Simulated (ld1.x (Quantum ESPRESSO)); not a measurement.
**Pr: related potentials compared**

One potential is built and tested. Then a few of its settings are changed, to learn what that costs or gains.

Program: ld1.x (Quantum ESPRESSO) 7.5. Reference atom: PBE, non-relativistic, spherical and spin-unpolarised. All values are calculated.

4 further runs of the same task are left out: 4 that didn't finish.

**1. The atom and the settings**

The settings as typed:

```
element                 : praseodymium (Pr, Z = 59)
type                    : PAW
frozen core             : [Kr] 4d10 4f2
valence charge          : 11
reference configuration : 5s2 5p6 5d1 6s2 6p0
partial waves           : 5s (bound): rcut 2.00, rcutus 2.30 bohr; 6s (bound): rcut 2.00, rcutus 2.30 bohr; 5p (bound): rcut 2.70, rcutus 2.85 bohr; 6p (bound, empty): rcut 2.70, rcutus 2.85 bohr; 5d (bound): rcut 2.70, rcutus 3.45 bohr; 5d channel at 3.75 Ry: rcut 2.70, rcutus 3.45 bohr
local potential         : all-electron potential smoothed inside 2.10 bohr (lloc = -1)
core correction         : Bessel-smoothed model core inside 2.30 bohr
augmentation charge     : GAUSS, radius 1.60 bohr
```

The nodes and maxima of the atom's own shells, from an earlier all-electron run, set the scale for the radii.

All-electron outer shells of the reference configuration (PBE, non-relativistic, ld1.x):

```json
{"shell": "4d", "level (eV)": "-120.35", "outermost node (bohr)": "0.30", "outermost maximum (bohr)": "0.64"}
{"shell": "5s", "level (eV)": "-38.34", "outermost node (bohr)": "0.77", "outermost maximum (bohr)": "1.40"}
{"shell": "5p", "level (eV)": "-23.70", "outermost node (bohr)": "0.80", "outermost maximum (bohr)": "1.53"}
{"shell": "4f", "level (eV)": "-9.86", "outermost node (bohr)": "–", "outermost maximum (bohr)": "0.66"}
{"shell": "5d", "level (eV)": "-3.66", "outermost node (bohr)": "0.89", "outermost maximum (bohr)": "2.06"}
{"shell": "6s", "level (eV)": "-3.57", "outermost node (bohr)": "1.87", "outermost maximum (bohr)": "3.90"}
{"shell": "6p", "level (eV)": "-1.44", "outermost node (bohr)": "2.14", "outermost maximum (bohr)": "4.88"}
```

**2. Generation of the first potential**

The input, Pr.in:

```
 &input
   title='Pr', zed=59., rel=0, dft='PBE', iswitch=3,
   config='[Xe] 4f2 5d1 6s2 6p0',
   nld=3, rlderiv=3.75, eminld=-5.0, emaxld=5.0, deld=0.02
 /
 &inputp
   pseudotype=3, lpaw=.true., tm=.true., lloc=-1, rcloc=2.10,
   nlcc=.true., new_core_ps=.true., rcore=2.30,
   which_augfun='GAUSS', rmatch_augfun=1.60,
   file_pseudopw='Pr.UPF', file_wfcaegen='ae.wfc', file_wfcncgen='nc.wfc', file_beta='beta', file_chi='chi', file_wfcusgen='us.wfc'
 /
6
5S  1  0   2.00   0.00  2.00  2.30  0.0
6S  2  0   2.00   0.00  2.00  2.30  0.0
5P  2  1   6.00   0.00  2.70  2.85  0.0
6P  3  1   0.00   0.00  2.70  2.85  0.0
5D  3  2   1.00   0.00  2.70  3.45  0.0
5D  3  2   0.00   3.75  2.70  3.45  0.0
 &test
   configts(1)='5s2 5p6 5d1 6s2 6p0'
 /
```

Command:

```bash
ld1.x < Pr.in > Pr.out
```

Output in Pr.out (without the banner and most projector matrices):

```text
     Program LD1 v.7.5
     --------------------------- All-electron run ----------------------------

     Pr

     atomic number is 59.00
     dft =PBE   lsd =0 sic =0 latt =0  beta=0.20 tr2=1.0E-14
     Exchange-correlation= PBE
                           (   1   4   3   4   0   0   0)
     mesh =1255 r(mesh) =  99.23220 a.u. xmin = -7.00 dx = 0.01250
     1 Ry =  13.60569312 eV

     n l     nl                  e(Ry)          e(Ha)          e(eV)
     1 0     1S 1( 2.00)     -2917.9491     -1458.9746    -39700.7201
     2 0     2S 1( 2.00)      -455.7497      -227.8748     -6200.7900
     2 1     2P 1( 6.00)      -431.5173      -215.7587     -5871.0921
     3 0     3S 1( 2.00)       -98.5752       -49.2876     -1341.1842
     3 1     3P 1( 6.00)       -88.0483       -44.0241     -1197.9580
     4 0     4S 1( 2.00)       -19.7783        -9.8892      -269.0982
     4 1     4P 1( 6.00)       -15.8151        -7.9076      -215.1760
     3 2     3D 1(10.00)       -68.4439       -34.2220      -931.2270
     5 0     5S 1( 2.00)        -2.8178        -1.4089       -38.3378
     5 1     5P 1( 6.00)        -1.7421        -0.8710       -23.7019
     4 2     4D 1(10.00)        -8.8454        -4.4227      -120.3476
     4 3     4F 1( 2.00)        -0.7244        -0.3622        -9.8557
     5 2     5D 1( 1.00)        -0.2692        -0.1346        -3.6632
     6 0     6S 1( 2.00)        -0.2621        -0.1310        -3.5657
     6 1     6P 1( 0.00)        -0.1060        -0.0530        -1.4421

     final scf error:  2.4E-16 reached in  31 iterations

     Etot =  -17846.993642 Ry,   -8923.496821 Ha, -242820.718655 eV

     Ekin =   17841.212226 Ry,    8920.606113 Ha,  242742.058494 eV
     Encl =  -42259.337724 Ry,  -21129.668862 Ha, -574967.580655 eV
     Eh   =    6987.272709 Ry,    3493.636354 Ha,   95066.688242 eV
     Exc  =    -416.140853 Ry,    -208.070426 Ha,   -5661.884736 eV

     normalization and overlap integrals

     s(1S/1S) =  1.000000  <r> =   0.0257  <r2> =    0.0009  r(max) =   0.0169
     s(2S/2S) =  1.000000  <r> =   0.1101  <r2> =    0.0142  r(max) =   0.0939
     s(2P/2P) =  1.000000  <r> =   0.0935  <r2> =    0.0106  r(max) =   0.0732
     s(3S/3S) =  1.000000  <r> =   0.2874  <r2> =    0.0941  r(max) =   0.2651
     s(3P/3P) =  1.000000  <r> =   0.2772  <r2> =    0.0889  r(max) =   0.2491
     s(4S/4S) =  1.000000  <r> =   0.6525  <r2> =    0.4799  r(max) =   0.6050
     s(4P/4P) =  1.000000  <r> =   0.6714  <r2> =    0.5119  r(max) =   0.6203
     s(3D/3D) =  1.000000  <r> =   0.2482  <r2> =    0.0724  r(max) =   0.2014
     s(5S/5S) =  1.000000  <r> =   1.5568  <r2> =    2.7209  r(max) =   1.3979
     s(5P/5P) =  1.000000  <r> =   1.7473  <r2> =    3.4583  r(max) =   1.5257
     s(4D/4D) =  1.000000  <r> =   0.7206  <r2> =    0.6014  r(max) =   0.6360
     s(4F/4F) =  1.000000  <r> =   0.9831  <r2> =    1.2505  r(max) =   0.6603
     s(5D/5D) =  1.000000  <r> =   2.7764  <r2> =    9.3000  r(max) =   2.0595
     s(6S/6S) =  1.000000  <r> =   4.4903  <r2> =   22.8079  r(max) =   3.8960
     s(6P/6P) =  1.000000  <r> =   5.8632  <r2> =   39.3525  r(max) =   4.8791

     ------------------------ End of All-electron run ------------------------

     --------------------- Generating PAW atomic setup --------------------

      Generating local potential from pseudized AE potential:
      Matching radius rcloc =   2.1000

      Local pseudo, rcloc= 2.112 Estimated cut-off energy=     5.62 Ry

      Computing core charge for nlcc:

       r > 2.30 : true rho core
      Core charge pseudized with two Bessel functions
      Integrated core pseudo-charge :   0.86
      Wfc-us  5S rcutus= 2.276  Estimated cut-off energy=    10.42 Ry
      Wfc-us  6S rcutus= 2.276  Estimated cut-off energy=    20.32 Ry
      Wfc-us  5P rcutus= 2.850  Estimated cut-off energy=    10.62 Ry
      Wfc-us  6P rcutus= 2.850  Estimated cut-off energy=    19.70 Ry
      Wfc-us  5D rcutus= 3.481  Estimated cut-off energy=     9.61 Ry
      Wfc-us  5D rcutus= 3.481  Estimated cut-off energy=    13.25 Ry

     Required augmentation: GAUSS   radius:    1.600000
     Message from routine us2paw:
     GAUSS augmentation functions are ususally harder than BESSEL; use BESSEL instead unless you have discontinuity in local potential

     Estimated PAW energy = -468.989403 Ryd

     The PAW screened D coefficients
     8.02317     2.89039     0.00000     0.00000     0.00000     0.00000
     2.89039     1.04533     0.00000     0.00000     0.00000     0.00000
     0.00000     0.00000     0.47497     0.92529     0.00000     0.00000
     0.00000     0.00000     0.92529     0.52580     0.00000     0.00000
     0.00000     0.00000     0.00000     0.00000    -0.03493     0.04601
     0.00000     0.00000     0.00000     0.00000     0.04601     0.54522

     The PAW descreened D coefficients (US)
    -0.09072    -0.14257     0.00000     0.00000     0.00000     0.00000
    -0.14257    -0.12540     0.00000     0.00000     0.00000     0.00000
     0.00000     0.00000     2.39227    -0.90107     0.00000     0.00000
     0.00000     0.00000    -0.90107    -1.17060     0.00000     0.00000
     0.00000     0.00000     0.00000     0.00000     2.62767     2.59775
     0.00000     0.00000     0.00000     0.00000     2.59775     1.20595

     ------------------- End of pseudopotential generation -------------------

     [... the all-electron block is printed once more ...]


     Computing logarithmic derivative in   3.72934
     Computing logarithmic derivative in   3.72934
     Computing the partial wave expansion
     R is outside the sphere for l=    0 j= 0.00
     R is outside the sphere for l=    0 j= 0.00
     R is outside the sphere for l=    1 j= 0.00
     R is outside the sphere for l=    1 j= 0.00
     R is outside the sphere for l=    2 j= 0.00
     R is outside the sphere for l=    2 j= 0.00

     ---------------------- Testing the pseudopotential ----------------------

     Pr

     atomic number is 59.00   valence charge is 11.00
     dft = SLA  PW   PBX  PBC   lsd =0 sic =0 latt =0  beta=0.20 tr2=1.0E-14
     mesh =1255 r(mesh) =  99.23220 xmin = -7.00 dx = 0.01250

     n l     nl             e AE (Ry)        e PS (Ry)    De AE-PS (Ry)
     1 0     5S   1( 2.00)       -2.81777       -2.81777        0.00000
     2 1     5P   1( 6.00)       -1.74206       -1.74206        0.00000
     3 2     5D   1( 1.00)       -0.26924       -0.26924        0.00000
     2 0     6S   1( 2.00)       -0.26207       -0.26207        0.00000
     3 1     6P   1( 0.00)       -0.10599       -0.10599        0.00000

     eps = 3.8E-16  iter =  1

     Etot =  -17846.993642 Ry,   -8923.496821 Ha, -242820.718655 eV
     Etotps =  -468.989403 Ry,    -234.494702 Ha,   -6380.925902 eV

     Ekin =     111.269571 Ry,      55.634785 Ha,    1513.899632 eV
     Encl =    -214.513516 Ry,    -107.256758 Ha,   -2918.605064 eV
     Ehrt =      50.395394 Ry,      25.197697 Ha,     685.664266 eV
     Ecxc =    -416.140853 Ry,    -208.070426 Ha,   -5661.884736 eV
     (Ecc =      -0.471079 Ry,      -0.235540 Ha,      -6.409363 eV)

     ---------------------- End of pseudopotential test ----------------------
```

Wall time 2.2 s (1 thread, shared host). (Generation and the later configuration tests together.)

Partial waves on a coarse radial grid (AE all-electron, PS pseudo):

| r (bohr) | 6p AE | 6p PS | 6s AE | 6s PS |
| --- | --- | --- | --- | --- |
| 0.173 | -0.0697 | -0.0247 | -0.0833 | -0.1382 |
| 0.345 | 0.0272 | -0.0929 | 0.0303 | -0.2599 |
| 0.518 | 0.1150 | -0.1900 | 0.1571 | -0.3531 |
| 0.690 | 0.0581 | -0.2941 | 0.0576 | -0.4083 |
| 0.862 | -0.0473 | -0.3835 | -0.1015 | -0.4232 |
| 1.035 | -0.1354 | -0.4405 | -0.2139 | -0.4000 |
| 1.208 | -0.1841 | -0.4540 | -0.2531 | -0.3451 |
| 1.380 | -0.1946 | -0.4231 | -0.2306 | -0.2678 |
| 1.553 | -0.1749 | -0.3550 | -0.1659 | -0.1762 |
| 1.725 | -0.1350 | -0.2636 | -0.0786 | -0.0790 |
| 1.898 | -0.0825 | -0.1629 | 0.0179 | 0.0191 |
| 2.070 | -0.0244 | -0.0666 | 0.1128 | 0.1132 |
| 2.242 | 0.0352 | 0.0181 | 0.2006 | 0.2006 |
| 2.415 | 0.0936 | 0.0892 | 0.2788 | 0.2788 |
| 2.588 | 0.1488 | 0.1484 | 0.3457 | 0.3457 |
| 2.760 | 0.1995 | 0.1995 | 0.4007 | 0.4007 |
| 2.932 | 0.2454 | 0.2454 | 0.4451 | 0.4451 |
| 3.105 | 0.2867 | 0.2867 | 0.4798 | 0.4798 |
| 3.278 | 0.3232 | 0.3232 | 0.5057 | 0.5057 |
| 3.450 | 0.3548 | 0.3548 | 0.5237 | 0.5237 |
| 3.623 | 0.3821 | 0.3821 | 0.5349 | 0.5349 |
| 3.795 | 0.4049 | 0.4049 | 0.5400 | 0.5400 |
| 3.968 | 0.4236 | 0.4236 | 0.5398 | 0.5398 |
| 4.140 | 0.4383 | 0.4383 | 0.5352 | 0.5352 |
| 4.312 | 0.4494 | 0.4494 | 0.5267 | 0.5267 |
| 4.485 | 0.4571 | 0.4571 | 0.5150 | 0.5150 |

**3. Testing the new file in other configurations**

The input, Pr.test.in:

```
 &input
   title='Pr', zed=59., rel=0, dft='PBE', iswitch=2,
   config='[Xe] 4f2 5d1 6s2 6p0'
 /
 &test
   file_pseudo='Pr.UPF', nconf=8,
   configts(1)='5s2 5p6 5d1 6s2 6p0',
   configts(2)='5s2 5p6 5d1 6s1 6p0',
   configts(3)='5s2 5p6 5d1 6s0 6p0',
   configts(4)='5s2 5p6 5d0 6s0 6p0',
   configts(5)='5s2 5p6 5d0 6s2 6p1',
   configts(6)='5s2 5p6 5d1 6s1 6p1',
   configts(7)='5s2 5p6 5d1.5 6s1.5 6p0',
   configts(8)='5s2 5p6 5d1 6s0 6p1'
 /
```

Command:

```bash
ld1.x < Pr.test.in > Pr.test.out
```

Pr.test.out, the pseudopotential blocks:

```text
     ---------------------- Testing the pseudopotential ----------------------

     Pr

     atomic number is 59.00   valence charge is 11.00
     dft =SLA  PW   PBX  PBC   lsd =0 sic =0 latt =0  beta=0.20 tr2=1.0E-14
     mesh =1255 r(mesh) =  99.23220 xmin = -7.00 dx = 0.01250

     n l     nl             e AE (Ry)        e PS (Ry)    De AE-PS (Ry)
     1 0     5S   1( 2.00)       -2.81777       -2.81777        0.00000
     2 1     5P   1( 6.00)       -1.74206       -1.74206        0.00000
     3 2     5D   1( 1.00)       -0.26924       -0.26924        0.00000
     2 0     6S   1( 2.00)       -0.26207       -0.26207        0.00000
     3 1     6P   1( 0.00)       -0.10599       -0.10599        0.00000

     eps = 2.8E-15  iter =  1

     Etot =  -17846.993639 Ry,   -8923.496819 Ha, -242820.718619 eV
     Etotps =  -468.989404 Ry,    -234.494702 Ha,   -6380.925904 eV

     Ekin =     111.269571 Ry,      55.634786 Ha,    1513.899639 eV
     Encl =    -214.513516 Ry,    -107.256758 Ha,   -2918.605075 eV
     Ehrt =      50.395394 Ry,      25.197697 Ha,     685.664268 eV
     Ecxc =    -416.140853 Ry,    -208.070426 Ha,   -5661.884737 eV
     (Ecc =      -0.471079 Ry,      -0.235540 Ha,      -6.409363 eV)

     ---------------------- End of pseudopotential test ----------------------

     ---------------------- Testing the pseudopotential ----------------------

     Pr

     [...]
     n l     nl             e AE (Ry)        e PS (Ry)    De AE-PS (Ry)
     1 0     5S   1( 2.00)       -3.24424       -3.24441        0.00017
     2 1     5P   1( 6.00)       -2.16753       -2.16772        0.00018
     3 2     5D   1( 1.00)       -0.67229       -0.67244        0.00014
     2 0     6S   1( 1.00)       -0.60080       -0.60083        0.00003
     3 1     6P   1( 0.00)       -0.40499       -0.40501        0.00002

     eps = 3.3E-15  iter = 16

     Etot =  -17846.565405 Ry,   -8923.282703 Ha, -242814.892205 eV
     Etotps =  -468.561160 Ry,    -234.280580 Ha,   -6375.099356 eV
     dEtot_ae =       0.428234 Ry
     dEtot_ps =       0.428243 Ry,   Delta E=      -0.000010 Ry

     [...]
     ---------------------- End of pseudopotential test ----------------------

     ---------------------- Testing the pseudopotential ----------------------

     Pr

     [...]
     n l     nl             e AE (Ry)        e PS (Ry)    De AE-PS (Ry)
     1 0     5S   1( 2.00)       -3.74125       -3.74268        0.00143
     2 1     5P   1( 6.00)       -2.66108       -2.66243        0.00135
     3 2     5D   1( 1.00)       -1.13341       -1.13442        0.00101
     2 0     6S   1( 0.00)       -0.97646       -0.97696        0.00050
     3 1     6P   1( 0.00)       -0.73876       -0.73907        0.00032

     eps = 1.8E-15  iter = 16

     Etot =  -17845.779576 Ry,   -8922.889788 Ha, -242804.200456 eV
     Etotps =  -467.775155 Ry,    -233.887577 Ha,   -6364.405203 eV
     dEtot_ae =       1.214063 Ry
     dEtot_ps =       1.214249 Ry,   Delta E=      -0.000187 Ry

     [...]
     ---------------------- End of pseudopotential test ----------------------
```

5 tests gave no usable energy difference (5s2 5p6 5d0 6s0 6p0; 5s2 5p6 5d0 6s2 6p1; 5s2 5p6 5d1 6s1 6p1; 5s2 5p6 5d1.5 6s1.5 6p0; others); the test run stopped with "negative rho".

Energies count from the reference configuration 5s2 5p6 5d1 6s2 6p0; the error is all-electron less pseudo.

```tsv
valence configuration	charge	ΔE all-electron (eV)	error AE − PS (meV)
5s2 5p6 5d1 6s1 6p0	+1	5.826	-0.1
5s2 5p6 5d1 6s0 6p0	+2	16.518	-2.5
```

**4. Logarithmic derivatives**

Taken from the files of the generation run. The phase is arctan(r·u′/u) with u = r·R, unwrapped, with energies in Ry. A pole is an energy at which the radial function vanishes at the test radius. The pseudo phase is shifted by a multiple of π to meet the all-electron one at the reference energy. Levels narrower than the energy grid can be missing from the poles. Left out: p, where the overlap operator is not positive , so their phases aren't trusted. The last column is the largest difference on the grid between −1 and +1 Ry.

```tsv
channel	radius (bohr)	reference (Ry)	poles AE	poles PS	window around the reference with phases within 0.05 rad (Ry)	largest difference near zero (rad)
s	3.73	-0.26	-2.80, 1.14	-2.80, 1.11, 3.08	below 2.0	0.004
d	3.73	-0.27	0.02, 3.27	0.01, 3.27	the whole range	0.009
```

Phases (rad) along the scan:

```csv
E (Ry),d AE,d PS,s AE,s PS
-5.00,1.449,1.449,1.442,1.442
-4.48,1.442,1.442,1.433,1.433
-3.96,1.433,1.433,1.422,1.422
-3.44,1.423,1.422,1.406,1.405
-2.92,1.409,1.409,1.346,1.346
-2.40,1.390,1.390,-1.758,-1.758
-1.88,1.363,1.363,-1.799,-1.799
-1.36,1.316,1.316,-1.863,-1.864
-0.84,1.196,1.195,-2.012,-2.012
-0.32,-0.582,-0.582,-2.723,-2.723
0.20,-1.676,-1.677,-4.323,-4.324
0.72,-1.890,-1.893,-4.621,-4.623
1.24,-2.518,-2.546,-4.729,-4.736
1.76,-4.206,-4.219,-4.806,-4.828
2.28,-4.544,-4.546,-4.898,-5.045
2.80,-4.654,-4.655,-5.100,-7.657
3.32,-4.717,-4.717,-6.273,-7.942
3.84,-4.770,-4.770,-7.494,-8.207
4.36,-4.831,-4.832,-7.694,-10.050
4.88,-4.940,-4.948,-7.771,-10.753
```

**5. Plane-wave convergence, by spherical Bessel functions**

This step uses the generator's waves and projectors in a separate script. Basis: spherical Bessel functions vanishing at 20 bohr, q² up to the cutoff; potential fixed at the reference.

No cutoffs are read. The overlap operator is not positive in p (lowest eigenvalue -0.111), so the test is not defined there. The ghost test is not conclusive.

(Part 1 of 2 ends here.)
